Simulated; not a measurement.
# PW3: structure types compared

2 trial structures of PW3 are relaxed, then compared.

Method: DFT PBE, scalar-relativistic, plane waves, PAW.

1 further run of the same task is left out (it didn't finish).

## (1) The starting structure

It takes space group P6/mmm (No. 191, hexagonal). The conventional cell has a = 4.052 Å, b = 4.052 Å, c = 4.276 Å, α = 90.00°, β = 90.00°, γ = 120.00°. P (site symmetry 6/mmm) has 8 W at 2.14 to 2.34 Å as nearest neighbours. W (site symmetry 6/mmm) is surrounded by 2 P at 2.14 Å. W (site symmetry -6m2) has 3 P at 2.34 Å and 3 W at 2.34 Å as nearest neighbours.

Structure file:

```cif
data_structure
_symmetry_space_group_name_H-M 'P 1'
_symmetry_Int_Tables_number 1
_cell_length_a 4.0518
_cell_length_b 4.0518
_cell_length_c 4.2762
_cell_angle_alpha 90.000
_cell_angle_beta 90.000
_cell_angle_gamma 120.000
_cell_volume 60.80
loop_
_atom_site_label
_atom_site_type_symbol
_atom_site_fract_x
_atom_site_fract_y
_atom_site_fract_z
_atom_site_occupancy
P1 P 0.00000 0.00000 0.00000 1
W1 W 0.00000 0.00000 0.50000 1
W2 W 0.33333 0.66667 0.00000 1
W3 W 0.66667 0.33333 0.00000 1
```

This is candidate A: Li3N type (P6/mmm, No. 191).

## (2) Quick check of gap, pressure and forces (candidate A)

input.yaml

```yaml
crystal:
  lattice:
    - [4.0517694129, 0.0, 0.0]
    - [-2.0258847064, 3.5089352419, 0.0]
    - [0.0, 0.0, 4.2762221588]
  atoms:
    - { symbol: P, position: [0.0, 0.0, 0.0] }
    - { symbol: W, position: [0.0, 0.0, 0.5] }
    - { symbol: W, position: [0.3333333333, 0.6666666667, 0.0] }
    - { symbol: W, position: [0.6666666667, 0.3333333333, 0.0] }
basis:
  ecutwfc: 420
kpoints:
  mp_grid: { grid: [6, 6, 4] }
hamiltonian:
  xc: pbe
scf:
  occupations: { method: gaussian, width: 0.1 }
  lower_state_search: "off"
output:
  forces: true
  stress: true
  eigenvalues: true
```

The run is started by

```
$ dft run input.yaml --threads 1 --pin off --max-ram 2560MiB --backend cpu --events-out ev --progress --plain --runs-dir out
```

The program printed (excerpt; [...] marks lines left out):

```text
Warning: RAYON_NUM_THREADS=1 ignored (pool sized by the plan → 1); use --threads N
[...]
Pseudopotentials: kind: paw
Pseudopotential: P, paw, valence charge 5, recommended cutoff 420 eV (normal), P.paw
Pseudopotential: W, paw, valence charge 14, recommended cutoff 420 eV (normal), W.paw
Functional definition: PBE
[...]
Crystal: 4 atoms, lattice volume = 60.797 Å³
Basis set: ecut = 420 eV, 1203 PW (Γ), exchange–correlation on 60×60×60 points (8 copies of the dense FFT grid, shifted against one another)
Bands: 29, of which v1, the nominal top of the filled ones, is band 24 counted from 1 (23 counted from 0)
Symmetry: 24 space group operations
Space group: P6/mmm (ITA 191), of the structure as read, at distance tolerance 3.9e-5 Å
[...]
SCF converged after 7 iterations
Free energy (F): -31902.435435 eV
[...]
E sigma→0 (E₀):  -31902.421494 eV
Entropy (-TS):   -0.027881 eV (-6.970 meV/atom)
Fermi energy:    20.060891 eV
[...]
--- Forces (eV/Å), atoms counted from 1 ---
  atom   1  P      0.00000000    -0.00000000     0.00000000
  atom   2  W      0.00000000     0.00000000     0.00000000
  atom   3  W     -0.00000000     0.00000000     0.00000000
  atom   4  W      0.00000000    -0.00000000     0.00000000
[...]
--- Stress (GPa, compression-positive) ---
       79.631820       0.000000       0.000000
        0.000000      79.631820       0.000000
        0.000000       0.000000      37.870625
  P = ⅓ Tr σ = 65.7114 GPa (657.114 kbar)
--- Band table (eV; the first three rows and the last of 21) ---
[...]
```

Wall time 2 s (1 thread of Arm Neoverse V2, shared host); peak memory 0.32 GiB.

The probe gives pressure 65.7 GPa, largest force 0.00 eV/Å, gap on this mesh none (metal). Stress or forces are large, so a loose relaxation on a coarse mesh comes first.

## (3) Coarse relaxation (candidate A)

Edit input.yaml of step 2 so:

```diff
@@ -23 +23,6 @@
   eigenvalues: true
+relax:
+  adjacent_minimum: "off"
+  f_tol: 0.04
+  max_steps: 70
+  cell: { stress_tol: 0.4 }
```

The run is started by

```
$ dft run input.yaml --threads 1 --pin off --max-ram 2560MiB --backend cpu --events-out ev --progress --plain --runs-dir out
```

The program printed:

```text
Warning: RAYON_NUM_THREADS=1 ignored (pool sized by the plan → 1); use --threads N
Engine: dft, aarch64-unknown-linux-gnu
[... 4 set-up lines as earlier in the session ...]
  parameter kappa = 0.804
  parameter beta = 0.06672455060314922
  exchange = pbe_x(kappa = kappa, mu = beta*pi^2/3)
  correlation = pbe_c(beta = beta)
Crystal: 4 atoms, lattice volume = 60.797 Å³
Basis set: ecut = 420 eV, 1203 PW (Γ), exchange–correlation on 60×60×60 points (8 copies of the dense FFT grid, shifted against one another)
Bands: 29, of which v1, the nominal top of the filled ones, is band 24 counted from 1 (23 counted from 0)
[... 2 set-up lines as earlier in the session ...]
k-points: 21 of 144
Non-local potential: P, projectors of the file, l = 0: 2, l = 1: 2, l = 2: 2
Non-local potential: W, projectors of the file, l = 0: 3, l = 1: 2, l = 2: 2, l = 3: 1
PAW form: soft (Blöchl's): semilocal exchange-correlation on the pseudo side does not see the compensation charge
PAW one-centre angular grid: P, 110 points (default); XC on 64 Gauss nodes
PAW one-centre angular grid: W, 590 points (default); XC on 64 Gauss nodes
Initial density: superposition of atomic densities (neutral atoms: chi_scale 0, normalization atom), corrected by the library's trained network
Initial wavefunctions: pseudopotential atomic-orbital guess
Functional: x = pbe(κ = 0.804, μ = 0.2195149727645171), c = pbe(β = 0.06672455060314922)
SCF iter   1: F=—  HF=-31902.440145 eV  |F-HF|=—  |Δ(HF+E_count)|=         —  Δρ=8.83e-3  dr2=2.77e-2  ethr=1.77e-3  ⟨swp⟩=6.1  Hψ=2718  notcnv=0
preconditioner: auto → Kerker (q_TF=auto, 2.614 Å⁻¹)  [metal: Δε(μ)=0.037 eV  Ē_g=6.677 eV  σ=0.100 eV  W_gap=0.21  n_scr=20 (ndim 8)  ℏωp=22.8 eV  f_vac=0.000  D(μ)=5.34/eV (n_scr^D=70)]
SCF iter   2: F=—  HF=-31902.436884 eV  |F-HF|=—  |Δ(HF+E_count)|=   3.26e-3  Δρ=5.27e-3  dr2=1.12e-2  ethr=5.90e-5  ⟨swp⟩=1.6  Hψ=795  notcnv=0
SCF iter   3: F=—  HF=-31902.435504 eV  |F-HF|=—  |Δ(HF+E_count)|=   1.38e-3  Δρ=8.31e-4  dr2=7.99e-4  ethr=2.38e-5  ⟨swp⟩=2.1  Hψ=837  notcnv=0
SCF iter   4: F=—  HF=-31902.435459 eV  |F-HF|=—  |Δ(HF+E_count)|=   4.46e-5  Δρ=3.45e-4  dr2=1.02e-4  ethr=1.70e-6  ⟨swp⟩=1.6  Hψ=637  notcnv=0
SCF iter   5: F=—  HF=-31902.435450 eV  |F-HF|=—  |Δ(HF+E_count)|=   9.11e-6  Δρ=1.36e-4  dr2=1.82e-5  ethr=2.18e-7  ⟨swp⟩=1.8  Hψ=645  notcnv=0
SCF iter   6: F=—  HF=-31902.435435 eV  |F-HF|=—  |Δ(HF+E_count)|=   1.55e-5  Δρ=2.56e-5  dr2=6.07e-7  ethr=3.88e-8  ⟨swp⟩=2.0  Hψ=723  notcnv=0
SCF iter   7: F=-31902.435435 eV  HF=-31902.435435 eV  |F-HF|=3.34e-9  |Δ(HF+E_count)|=   9.88e-8  Δρ=3.28e-6  dr2=8.42e-9  ethr=2.13e-10  ⟨swp⟩=8.3  Hψ=2753  notcnv=0
SCF 1 converged in 7 iterations: F = -31902.435435 eV  dr2 = 8.42e-9
relax step   1: F+E_penalty+E_count = -31902.43543471 eV  Δ(F+E_penalty+E_count) = +0.000e0 eV  max|allowed force component| = 7.633e-17 eV/Å  Δτ_max = 0.0000 Å  P = +65.711 GPa  Ω = 60.797 Å³  (7 SCF iters, dr2 threshold 1.00e-7 eV, accepted)
Crystal: 4 atoms, lattice volume = 68.717 Å³
Basis set: ecut = 420 eV, 1341 PW (Γ), exchange–correlation on 60×60×60 points (8 copies of the dense FFT grid, shifted against one another)
Initial density: handed on by an earlier stage of this run
Initial wavefunctions: those handed on with the density
SCF iter   1: F=—  HF=-31904.801592 eV  |F-HF|=—  |Δ(HF+E_count)|=         —  Δρ=2.60e-2  dr2=1.56e0  ethr=3.10e-3  ⟨swp⟩=7.3  Hψ=2769  notcnv=0
preconditioner: auto → Kerker (q_TF=auto, 2.561 Å⁻¹)  [metal: Δε(μ)=0.019 eV  Ē_g=5.867 eV  σ=0.100 eV  W_gap=0.11  n_scr=20 (ndim 8)  ℏωp=21.5 eV  f_vac=0.000  D(μ)=5.87/eV (n_scr^D=70)]
SCF iter   2: F=—  HF=-31904.677477 eV  |F-HF|=—  |Δ(HF+E_count)|=   1.24e-1  Δρ=1.16e-2  dr2=3.36e-1  ethr=3.10e-3  ⟨swp⟩=1.0  Hψ=777  notcnv=0
SCF iter   3: F=—  HF=-31904.634402 eV  |F-HF|=—  |Δ(HF+E_count)|=   4.31e-2  Δρ=2.53e-3  dr2=1.17e-2  ethr=7.14e-4  ⟨swp⟩=1.3  Hψ=612  notcnv=0  defer=2
SCF iter   4: F=—  HF=-31904.631198 eV  |F-HF|=—  |Δ(HF+E_count)|=   3.20e-3  Δρ=7.62e-4  dr2=6.99e-4  ethr=2.49e-5  ⟨swp⟩=2.0  Hψ=787  notcnv=0  defer=2
SCF iter   5: F=—  HF=-31904.631121 eV  |F-HF|=—  |Δ(HF+E_count)|=   7.69e-5  Δρ=2.12e-4  dr2=4.98e-5  ethr=1.49e-6  ⟨swp⟩=2.0  Hψ=792  notcnv=0  defer=3
SCF iter   6: F=—  HF=-31904.631101 eV  |F-HF|=—  |Δ(HF+E_count)|=   2.02e-5  Δρ=4.29e-5  dr2=1.22e-6  ethr=1.06e-7  ⟨swp⟩=2.0  Hψ=738  notcnv=0  defer=15
SCF iter   7: F=-31904.631101 eV  HF=-31904.631101 eV  |F-HF|=9.53e-9  |Δ(HF+E_count)|=   3.44e-7  Δρ=8.50e-6  dr2=5.87e-8  ethr=8.51e-10  ⟨swp⟩=9.2  Hψ=2635  notcnv=0
SCF 2 converged in 7 iterations: F = -31904.631101 eV  dr2 = 5.87e-8
relax step   2: F+E_penalty+E_count = -31904.63110084 eV  Δ(F+E_penalty+E_count) = -2.196e0 eV  max|allowed force component| = 8.789e-17 eV/Å  Δτ_max = 0.0000 Å  P = +21.384 GPa  Ω = 68.717 Å³  energy of the carried Pulay correction = -3.593e-3 eV  (7 SCF iters, dr2 threshold 4.00e-7 eV, accepted)
Crystal: 4 atoms, lattice volume = 73.275 Å³
Basis set: ecut = 420 eV, 1485 PW (Γ), exchange–correlation on 60×60×60 points (8 copies of the dense FFT grid, shifted against one another)
iter 1 solved again at ethr=8.02e-4 eV; its pass at ethr=3.10e-3 eV (dr2=3.77e-1 eV) is discarded
SCF iter   1: F=—  HF=-31905.069033 eV  |F-HF|=—  |Δ(HF+E_count)|=         —  Δρ=1.22e-2  dr2=3.79e-1  ethr=8.02e-4  ⟨swp⟩=1.0  Hψ=3351  notcnv=0
preconditioner: auto → Kerker (q_TF=auto, 2.534 Å⁻¹)  [metal: Δε(μ)=0.023 eV  Ē_g=5.563 eV  σ=0.100 eV  W_gap=0.13  n_scr=20 (ndim 8)  ℏωp=20.8 eV  f_vac=0.000  D(μ)=7.63/eV (n_scr^D=84)]
SCF iter   2: F=—  HF=-31905.041162 eV  |F-HF|=—  |Δ(HF+E_count)|=   2.79e-2  Δρ=5.57e-3  dr2=8.48e-2  ethr=8.02e-4  ⟨swp⟩=1.0  Hψ=609  notcnv=0
SCF iter   3: F=—  HF=-31905.031060 eV  |F-HF|=—  |Δ(HF+E_count)|=   1.01e-2  Δρ=1.11e-3  dr2=2.72e-3  ethr=1.80e-4  ⟨swp⟩=1.2  Hψ=614  notcnv=0
SCF iter   4: F=—  HF=-31905.030460 eV  |F-HF|=—  |Δ(HF+E_count)|=   6.00e-4  Δρ=3.64e-4  dr2=1.83e-4  ethr=5.79e-6  ⟨swp⟩=2.0  Hψ=795  notcnv=0
SCF iter   5: F=—  HF=-31905.030426 eV  |F-HF|=—  |Δ(HF+E_count)|=   3.37e-5  Δρ=7.36e-5  dr2=5.43e-6  ethr=3.89e-7  ⟨swp⟩=2.0  Hψ=733  notcnv=0
SCF iter   6: F=-31905.030426 eV  HF=-31905.030426 eV  |F-HF|=1.49e-8  |Δ(HF+E_count)|=   2.33e-8  Δρ=1.81e-5  dr2=3.03e-7  ethr=8.51e-10  ⟨swp⟩=7.2  Hψ=2750  notcnv=0
SCF 3 converged in 6 iterations: F = -31905.030426 eV  dr2 = 3.03e-7
relax step   3: F+E_penalty+E_count = -31905.03042614 eV  Δ(F+E_penalty+E_count) = -3.993e-1 eV  max|allowed force component| = 7.401e-17 eV/Å  Δτ_max = 0.0000 Å  P = +5.216 GPa  Ω = 73.275 Å³  energy of the carried Pulay correction = -5.471e-3 eV  (6 SCF iters, dr2 threshold 4.00e-7 eV, accepted)
Crystal: 4 atoms, lattice volume = 75.030 Å³
Basis set: ecut = 420 eV, 1509 PW (Γ), exchange–correlation on 60×60×60 points (8 copies of the dense FFT grid, shifted against one another)
iter 1 solved again at ethr=2.73e-4 eV; its pass at ethr=3.10e-3 eV (dr2=1.28e-1 eV) is discarded
SCF iter   1: F=—  HF=-31905.078490 eV  |F-HF|=—  |Δ(HF+E_count)|=         —  Δρ=6.95e-3  dr2=1.28e-1  ethr=2.73e-4  ⟨swp⟩=1.0  Hψ=3092  notcnv=0
preconditioner: auto → Kerker (q_TF=auto, 2.524 Å⁻¹)  [metal: Δε(μ)=0.021 eV  Ē_g=5.461 eV  σ=0.100 eV  W_gap=0.12  n_scr=20 (ndim 8)  ℏωp=20.6 eV  f_vac=0.000  D(μ)=7.87/eV (n_scr^D=108)]
SCF iter   2: F=—  HF=-31905.070233 eV  |F-HF|=—  |Δ(HF+E_count)|=   8.26e-3  Δρ=3.39e-3  dr2=2.98e-2  ethr=2.73e-4  ⟨swp⟩=1.0  Hψ=610  notcnv=0
SCF iter   3: F=—  HF=-31905.067011 eV  |F-HF|=—  |Δ(HF+E_count)|=   3.22e-3  Δρ=5.39e-4  dr2=6.87e-4  ethr=6.34e-5  ⟨swp⟩=1.3  Hψ=616  notcnv=0
SCF iter   4: F=—  HF=-31905.066904 eV  |F-HF|=—  |Δ(HF+E_count)|=   1.07e-4  Δρ=1.38e-4  dr2=2.19e-5  ethr=1.46e-6  ⟨swp⟩=2.0  Hψ=741  notcnv=0
SCF iter   5: F=—  HF=-31905.066877 eV  |F-HF|=—  |Δ(HF+E_count)|=   2.70e-5  Δρ=3.71e-5  dr2=2.04e-6  ethr=4.67e-8  ⟨swp⟩=2.0  Hψ=793  notcnv=0
SCF iter   6: F=-31905.066876 eV  HF=-31905.066877 eV  |F-HF|=2.85e-8  |Δ(HF+E_count)|=   2.40e-7  Δρ=1.00e-5  dr2=1.09e-7  ethr=8.51e-10  ⟨swp⟩=6.9  Hψ=2500  notcnv=0
SCF 4 converged in 6 iterations: F = -31905.066876 eV  dr2 = 1.09e-7
relax step   4: F+E_penalty+E_count = -31905.06687649 eV  Δ(F+E_penalty+E_count) = -3.645e-2 eV  max|allowed force component| = 1.018e-16 eV/Å  Δτ_max = 0.0000 Å  P = +0.151 GPa  Ω = 75.030 Å³  energy of the carried Pulay correction = -6.168e-3 eV  (6 SCF iters, dr2 threshold 4.00e-7 eV, accepted)
Crystal: 4 atoms, lattice volume = 75.117 Å³
iter 1 solved again at ethr=1.36e-5 eV; its pass at ethr=3.10e-3 eV (dr2=6.39e-3 eV) is discarded
SCF iter   1: F=—  HF=-31905.070445 eV  |F-HF|=—  |Δ(HF+E_count)|=         —  Δρ=1.67e-3  dr2=6.60e-3  ethr=1.36e-5  ⟨swp⟩=1.6  Hψ=3007  notcnv=0
preconditioner: auto → Kerker (q_TF=auto, 2.523 Å⁻¹)  [metal: Δε(μ)=0.024 eV  Ē_g=5.472 eV  σ=0.100 eV  W_gap=0.13  n_scr=20 (ndim 8)  ℏωp=20.5 eV  f_vac=0.000  D(μ)=7.56/eV (n_scr^D=84)]
SCF iter   2: F=—  HF=-31905.069933 eV  |F-HF|=—  |Δ(HF+E_count)|=   5.12e-4  Δρ=8.81e-4  dr2=1.74e-3  ethr=1.36e-5  ⟨swp⟩=1.0  Hψ=609  notcnv=0
SCF iter   3: F=—  HF=-31905.069710 eV  |F-HF|=—  |Δ(HF+E_count)|=   2.23e-4  Δρ=9.35e-5  dr2=1.42e-5  ethr=3.71e-6  ⟨swp⟩=1.7  Hψ=636  notcnv=0
SCF iter   4: F=—  HF=-31905.069687 eV  |F-HF|=—  |Δ(HF+E_count)|=   2.31e-5  Δρ=2.58e-5  dr2=6.42e-7  ethr=3.01e-8  ⟨swp⟩=2.0  Hψ=839  notcnv=0
iter 5 did not close the SCF: its close was put off for the readings that it lacked (scf_convergence_deferred on its scf_iter line)
SCF iter   5: F=-31905.069687 eV  HF=-31905.069687 eV  |F-HF|=2.37e-8  |Δ(HF+E_count)|=   8.54e-8  Δρ=6.51e-6  dr2=5.72e-8  ethr=1.37e-9  ⟨swp⟩=2.0  Hψ=800  notcnv=0
SCF iter   6: F=-31905.069687 eV  HF=-31905.069687 eV  |F-HF|=1.95e-9  |Δ(HF+E_count)|=   1.15e-8  Δρ=2.39e-6  dr2=6.54e-9  ethr=1.22e-10  ⟨swp⟩=3.0  Hψ=2181  notcnv=0
SCF 5 converged in 6 iterations: F = -31905.069687 eV  dr2 = 6.54e-9
relax step   5: F+E_penalty+E_count = -31905.06968654 eV  Δ(F+E_penalty+E_count) = -2.810e-3 eV  max|allowed force component| = 8.095e-17 eV/Å  Δτ_max = 0.0000 Å  P = +0.037 GPa  Ω = 75.117 Å³  energy of the carried Pulay correction = -6.198e-3 eV  (6 SCF iters, dr2 threshold 4.00e-7 eV, accepted)
Initial wavefunctions: pseudopotential atomic-orbital guess (no wavefunctions were taken with the density)
iter 1 solved again at ethr=2.61e-7 eV; its pass at ethr=3.10e-3 eV (dr2=1.23e-4 eV) is discarded
SCF iter   1: F=—  HF=-31905.077664 eV  |F-HF|=—  |Δ(HF+E_count)|=         —  Δρ=4.58e-4  dr2=1.18e-5  ethr=2.61e-7  ⟨swp⟩=3.2  Hψ=4253  notcnv=0
preconditioner: auto → Kerker (q_TF=auto, 2.523 Å⁻¹)  [metal: Δε(μ)=0.002 eV  Ē_g=5.470 eV  σ=0.100 eV  W_gap=0.01  n_scr=20 (ndim 8)  ℏωp=20.5 eV  f_vac=0.000  D(μ)=7.64/eV (n_scr^D=84)]
SCF iter   2: F=—  HF=-31905.077830 eV  |F-HF|=—  |Δ(HF+E_count)|=   1.66e-4  Δρ=2.39e-4  dr2=3.30e-6  ethr=2.50e-8  ⟨swp⟩=1.4  Hψ=637  notcnv=0
SCF iter   3: F=—  HF=-31905.077893 eV  |F-HF|=—  |Δ(HF+E_count)|=   6.36e-5  Δρ=7.57e-6  dr2=1.19e-8  ethr=7.02e-9  ⟨swp⟩=3.0  Hψ=1197  notcnv=0
iter 4 did not close the SCF: its close was put off for the readings that it lacked (scf_convergence_deferred on its scf_iter line)
SCF iter   4: F=-31905.077894 eV  HF=-31905.077894 eV  |F-HF|=7.28e-11  |Δ(HF+E_count)|=   1.93e-8  Δρ=9.44e-7  dr2=2.97e-10  ethr=2.52e-11  ⟨swp⟩=2.1  Hψ=810  notcnv=0
iter 5 did not close the SCF: its close was put off for the readings that it lacked (scf_convergence_deferred on its scf_iter line)
SCF iter   5: F=-31905.077894 eV  HF=-31905.077894 eV  |F-HF|=1.09e-11  |Δ(HF+E_count)|=  1.24e-10  Δρ=1.38e-7  dr2=7.69e-12  ethr=1.00e-12  ⟨swp⟩=1.4  Hψ=661  notcnv=0
SCF iter   6: F=-31905.077894 eV  HF=-31905.077894 eV  |F-HF|=3.64e-12  |Δ(HF+E_count)|=  3.64e-12  Δρ=2.76e-8  dr2=7.68e-13  ethr=1.00e-12  ⟨swp⟩=2.6  Hψ=1631  notcnv=0
SCF 6 converged in 6 iterations: F = -31905.077894 eV  dr2 = 7.68e-13
relax step   6: F+E_penalty+E_count = -31905.07789352 eV  Δ(F+E_penalty+E_count) = -8.207e-3 eV  max|allowed force component| = 7.401e-17 eV/Å  Δτ_max = 0.0000 Å  P = +0.118 GPa  Ω = 75.117 Å³  stress off target by 1.76e-1 GPa  SCF on the basis re-selected at this cell (its energy is not comparable with the rows above)  (6 SCF iters)
basis re-selected at this cell: Δ(F+E_penalty+E_count) = -8.207e-3 eV, ΔP = +0.081 GPa vs the last step (what re-selecting the basis moved, of the pressure what is left beyond the Pulay correction that the steps carried, after the strain that the cell walked since its last selection, with what the two solves' SCF thresholds leave and, on support functions, any second-order correction that the steps lacked; it is no measure of the basis error at this ecutwfc). This SCF's stress stands 1.76e-1 GPa from its target on what of the cell is left free (relax.cell.stress_tol is 4.00e-1 GPa) and its largest allowed force component is 7.40e-17 eV/Å (relax.f_tol is 4.00e-2 eV/Å): within both
SCF converged after 6 iterations
Free energy (F): -31905.077894 eV
Harris-Foulkes:  -31905.077894 eV  (|F-HF|=3.64e-12)
Internal energy: -31905.039679 eV  (E = F + TS)
E sigma→0 (E₀):  -31905.058786 eV
Entropy (-TS):   -0.038215 eV (-9.554 meV/atom)
Fermi energy:    15.609886 eV
--- Per-component energies (eV) ---
  E_band       = -485.026256
  E_kinetic    = 1426.964265
  E_local      = -2967.803362  (includes V_loc(G=0)·N_el)
  E_nonlocal   = 39.190622
  E_hartree    = 1088.283441
  E_xc         = -860.387908
  E_vxc        = -774.583239  (∫ρ·V_xc dr)
  E_paw        = -26258.877718  (= ΣΔE_a)
  E_vpaw       = -385.361264  (= ΣTr[D̂ρ^β])
  E_aug_tail   = -0.000175  (compensation charges beyond the density's cutoff)
  E_ewald      = -4372.408843
  E_smearing   = -0.038215  (= −TS)
  E_closure    = -0.000000  (closes the sum)
  Σ components = -31905.077894   (vs F -31905.077894, Δ=0.00e0)
--- Forces (eV/Å), atoms counted from 1 ---
  atom   1  P      0.00000000     0.00000000     0.00000000
  atom   2  W      0.00000000     0.00000000     0.00000000
  atom   3  W      0.00000000     0.00000000     0.00000000
  atom   4  W     -0.00000000    -0.00000000    -0.00000000
  max |Σ_I F_I| component: 3.70e-17 eV/Å
--- Stress (GPa, compression-positive) ---
        0.176287       0.000000      -0.000000
        0.000000       0.176287      -0.000000
       -0.000000      -0.000000       0.000267
  P = ⅓ Tr σ = 0.1176 GPa (1.176 kbar)
--- Band table (eV; the first three rows and the last of 21) ---
  k-point 0: bands = ["-58.5511", "-58.1779", "-57.9640", "-23.0001", "-22.9254", "-22.9254", "-22.7516", "-22.7516", "-22.5704", "-22.3013", "-21.8362", "-21.8362", "2.0035", "9.9059", "9.9059", "10.9693", "12.7801", "13.4822", "13.5468", "13.5468", "14.0759", "14.0759", "14.5141", "14.5141", "15.7833", "15.7833", "16.5873", "18.9444", "18.9444"]
  k-point 1: bands = ["-58.5509", "-58.1779", "-57.9640", "-22.9980", "-22.9252", "-22.9252", "-22.7498", "-22.7498", "-22.5827", "-22.3024", "-21.8380", "-21.8380", "2.4714", "9.5497", "9.5497", "10.1705", "11.6418", "13.2886", "13.2886", "14.5312", "14.5312", "14.7652", "15.0720", "15.0720", "16.3859", "16.3859", "17.0516", "17.2572", "18.2679"]
  k-point 2: bands = ["-58.5507", "-58.1780", "-57.9640", "-22.9957", "-22.9251", "-22.9251", "-22.7481", "-22.7481", "-22.5951", "-22.3034", "-21.8397", "-21.8397", "3.0817", "8.6110", "9.2740", "9.2740", "12.6215", "12.9158", "12.9158", "14.8530", "15.1781", "15.1781", "15.5148", "16.0837", "16.0837", "16.9732", "16.9732", "17.1288", "17.1288"]
  k-point 20: bands = ["-58.5506", "-58.0718", "-58.0718", "-23.1574", "-22.9218", "-22.7621", "-22.7621", "-22.4389", "-22.4389", "-22.3919", "-22.3919", "-21.6639", "4.0630", "8.3436", "9.3916", "9.3916", "13.0420", "13.0420", "13.3653", "13.3656", "13.3656", "13.6100", "15.4630", "15.4630", "15.7272", "15.7272", "17.9462", "18.5151", "18.5151"]
--- Relaxed structure (5 steps of the walk, 5 accepted, 1 SCFs on fresh bases) ---
  F+E_penalty+E_count = -31905.07789352 eV   max|allowed force component| = 7.401e-17 eV/Å   (the final SCF, on the basis selected at the relaxed cell)
  cell:  # Å, volume = 75.1166 Å³
    - [4.412234703935889, -3.1435638392806785e-11, -2.1499112650371917e-33]
    - [-2.2061173519407205, 3.821107341083509, -7.296335920992305e-34]
    - [-2.2690082416168964e-33, -2.1991926034132997e-33, 4.455413401791103]
  atoms:
    - { symbol: P, position: [1.5796086640061469e-34, 8.518834238410812e-35, 0.0] }
    - { symbol: W, position: [1.1845407911199594e-34, 1.6065720946117068e-34, 0.5000000000000001] }
    - { symbol: W, position: [0.3333333333333333, 0.6666666666666666, -8.552847072295026e-50] }
    - { symbol: W, position: [0.6666666666666667, 0.33333333333333326, -8.552847072295026e-50] }
```

Wall time 13 s (1 thread of Arm Neoverse V2, shared host); peak memory 0.34 GiB.

Relaxation path:

| step | E - E(step 1) (eV/cell) | largest force component (eV/Å) | pressure (GPa) | volume (Å³) |
| --- | --- | --- | --- | --- |
| 1 | 0.0000 | 0.0000 | 65.71 | 60.80 |
| 2 | -2.1957 | 0.0000 | 21.38 | 68.72 |
| 3 | -2.5950 | 0.0000 | 5.22 | 73.28 |
| 4 | -2.6314 | 0.0000 | 0.15 | 75.03 |
| 5 | -2.6343 | 0.0000 | 0.04 | 75.12 |
| 6 | -2.6425 | 0.0000 | 0.12 | 75.12 |

Step 1 is the start. Step 6 repeats the geometry before it on a plane-wave basis chosen anew for that cell, so its energy need not be comparable with the rows above.

|  | before | after | change |
| --- | --- | --- | --- |
| a (Å) | 4.052 | 4.412 | +8.9 % |
| b (Å) | 4.052 | 4.412 | +8.9 % |
| c (Å) | 4.276 | 4.455 | +4.2 % |
| volume (Å³/atom) | 15.20 | 18.78 | +23.6 % |
| shortest distance (Å) | 2.138 | 2.228 | +4.2 % |
| space group (0.01 Å) | P6/mmm | P6/mmm | same |

Forces and stress were held to the start's 24 operations: a distortion of lower symmetry was not tested.

(Continued in part 2 of 4.)
